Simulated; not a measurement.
## CH7ClGeSi, SMILES [CH3][GeH2][SiH2]Cl: energies of removing a hydrogen, step by step

Computed with the Python package of the program (0.2.0).

The cells in order, each with its output:

**Cell 1**
```python
import dft as az
```

**Cell 2**
```python
def energy(molecule, charge=0, unpaired=0):
    calc = molecule.calculation().basis(gaussian='def2-SVPD').functional('cam_b3lyp')
    if charge:
        calc = calc.charge(charge)
    if unpaired:
        calc = calc.spin('collinear', total=unpaired)
    return calc.run(threads=1).report['free_energy_ev']
```

**Cell 3**
```python
GEOMETRY = '''
C    -1.65310   -0.19160    0.34260
Ge    0.15260   -0.06800    0.89560
Si    1.47820    0.04950   -0.98770
Cl    1.07070    1.74770   -2.10220
H    -2.35570   -0.20700    1.20580
H    -1.85660   -1.03180   -0.29900
H    -1.92110    0.76340   -0.25330
H     0.54410   -1.31710    1.70800
H     0.37860    1.21410    1.81090
H     2.91970    0.14430   -0.53260
H     1.30800   -1.16040   -1.76760
'''
```

**Cell 4**
```python
def without(molecule, index):
    rest = az.Crystal.molecule()
    for i, site in enumerate(molecule.cartesian_sites):
        if i != index:
            rest = rest.atom(site.symbol, site.position_ang)
    return rest
```

**Cell 5**
```python
geometry = az.Crystal.molecule()
for line in GEOMETRY.strip().splitlines():
    symbol, *xyz = line.split()
    geometry = geometry.atom(symbol, [float(v) for v in xyz])
```

**Cell 6**
```python
whole = energy(geometry, 0)
hydrogen = energy(az.Crystal.molecule().atom('H', (0, 0, 0)), 0, 1)
print(f'E(molecule) = {whole:.5f} eV, E(H) = {hydrogen:.5f} eV')
for index in [6, 8, 10]:
    radical = energy(without(geometry, index), 0, 1)
    print(f'H{index}: homolysis {23.060548 * (radical + hydrogen - whole):.1f} kcal/mol')
```
Output:
```text
E(molecule) = -78059.81014 eV, E(H) = -13.54842 eV
H6: homolysis 112.0 kcal/mol
H8: homolysis 87.1 kcal/mol
H10: homolysis 90.7 kcal/mol
```

Reading the output:
- The settings weren't tested for convergence.
- The geometry is a force-field or estimated start, not a minimum of this method, and the basis set is short of its limit. All parts are taken at fixed geometry, without zero-point energy.
- Finished in 78 s on 1 thread of Arm Neoverse V2, with other jobs on the host, peak memory 0.83 GiB.

(Lines on the test bed's own set-up are left out of the output.)
